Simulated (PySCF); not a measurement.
# RPA@PBE/cc-pVDZ run of C2H2FGe (SMILES C#[C][GeH][F])

Aim: the energy change on altering one bond length of C2H2FGe at RPA@PBE/cc-pVDZ, from 2 runs. The job is set up through a Python script.

The results are computed with PySCF 2.14.0.

**1. The molecule**

C2H2FGe has 6 atoms, charge 0, and is taken as a doublet. SMILES: `C#[C][GeH][F]`. The shape is that of a PBE0-D4/def2-TZVP optimisation.

Bond lengths: C1–C2 1.208 Å, C2–Ge3 1.890 Å, Ge3–F4 1.742 Å, C1–H5 1.066 Å, Ge3–H6 1.546 Å. Angles: C1–C2–Ge3 172.4°, C2–Ge3–F4 106.6°, C2–C1–H5 178.7°, C2–Ge3–H6 112.0°, F4–Ge3–H6 106.4°.

**2. The energy at RPA@PBE/cc-pVDZ**

The input, job.py:

```python
from pyscf import gto, dft
from pyscf.gw.urpa import URPA

system = gto.Mole()
system.atom = [
    ('C', (-0.259200, 0.074500, -1.769000)),
    ('C', (0.006200, 0.034600, -0.591400)),
    ('Ge', (0.661100, -0.021100, 1.180400)),
    ('F', (-0.021800, -1.442400, 1.919600)),
    ('H', (-0.516900, 0.107000, -2.803300)),
    ('H', (0.172500, 1.183400, 2.017600)),
]
system.basis = 'cc-pvdz'
system.verbose = 3
system.spin = 1
system.max_memory = 1860
system.build()

ks = dft.UKS(system, xc='pbe')
ks.grids.level = 5
ks.conv_tol = 1e-10
ks.kernel()
if not ks.converged:
    ks = ks.newton().run(ks.mo_coeff, ks.mo_occ)

rpa = URPA(ks, frozen=12)
rpa.kernel()
e_exx = ks.to_hf().energy_tot(ks.make_rdm1())
e_tot = e_exx + rpa.e_corr
print('E(%s) = %.9f' % ('PBE', e_tot))
```

Launch:

```
$ OMP_NUM_THREADS=1 python job.py
```

Output:

```text
converged SCF energy = -2253.64011867646  <S^2> = 0.75181068  2S+1 = 2.0018099
E(URPA) = -2252.76696294763  E_corr = -0.837180945514889  E_hf = -2251.92978200211
E(PBE) = -2252.403291556
```

Run time: 35 s. Hardware: 1 thread of Arm Neoverse V2, shared host; peak memory 0.43 GiB.

**3. The distorted shape, same level**

The input, job.py:

```python
from pyscf import gto, dft
from pyscf.gw.urpa import URPA

system = gto.M(
    atom='''
C     -0.212846    -0.542006    -3.817506
C      0.288688    -0.617406    -1.592164
Ge     1.526269    -0.722663     1.756053
F      0.235775    -3.408531     3.152938
H     -0.699828    -0.480589    -5.772049
H      0.325978     2.236302     3.812711
''',
    verbose=3,
    spin=1,
    unit='bohr',
    basis='cc-pvdz',
    max_memory=1860,
)

mf = dft.UKS(system)
mf.xc = 'pbe'
mf.conv_tol = 1e-10
mf.grids.level = 5
mf.kernel()
if not mf.converged:
    mf = mf.newton().run(mf.mo_coeff, mf.mo_occ)

rpa = URPA(mf, frozen=12)
rpa.kernel()
e_exx = mf.to_hf().energy_tot(mf.make_rdm1())
e_final = e_exx + rpa.e_corr
print('E(%s) = %.9f' % ('PBE', e_final))
```

Launch:

```
$ OMP_NUM_THREADS=1 python job.py
```

Output:

```text
WARN: HOMO -0.19483870414101 >= LUMO -0.194838704141008

converged SCF energy = -2253.61389300386  <S^2> = 0.75652417  2S+1 = 2.0065136
E(URPA) = -2252.7359790837  E_corr = -0.847471225559895  E_hf = -2251.88850785814
E(PBE) = -2252.372072484
```

Wall time 38 s (1 thread of Arm Neoverse V2, shared host); peak memory 0.43 GiB.

**4. Outcome**

Level: RPA@PBE/cc-pVDZ, 12 core orbitals frozen.

```
                                                                    quantity           value
                                                   first shape: total energy  -2252.40329 Eh
                          first shape: dipole moment (PBE Kohn–Sham density)          1.98 D
    first shape: HOMO energy (PBE Kohn–Sham orbitals) (highest over α and β)        -5.40 eV
     first shape: LUMO energy (PBE Kohn–Sham orbitals) (lowest over α and β)        -4.16 eV
                               first shape: RPA correlation energy (valence)      -837.2 mEh
                                                           first shape: ⟨S²⟩           0.752
                                               distorted shape: total energy  -2252.37207 Eh
                      distorted shape: dipole moment (PBE Kohn–Sham density)          2.12 D
distorted shape: HOMO energy (PBE Kohn–Sham orbitals) (highest over α and β)        -5.64 eV
 distorted shape: LUMO energy (PBE Kohn–Sham orbitals) (lowest over α and β)        -4.48 eV
                           distorted shape: RPA correlation energy (valence)      -847.5 mEh
                                                       distorted shape: ⟨S²⟩           0.757
          energy change with the Ge3–H6 bond stretched from 1.546 to 2.010 Å        0.850 eV
```

**Reading.** With the Ge3–H6 bond stretched from 1.546 to 2.010 Å the energy rises by 0.85 eV (19.6 kcal/mol). The first shape isn't relaxed at this level, so the change isn't measured from a minimum. Mulliken charges (first shape) of the mean-field density run from -0.30 on F4 to +0.40 on Ge3; they depend strongly on the basis.
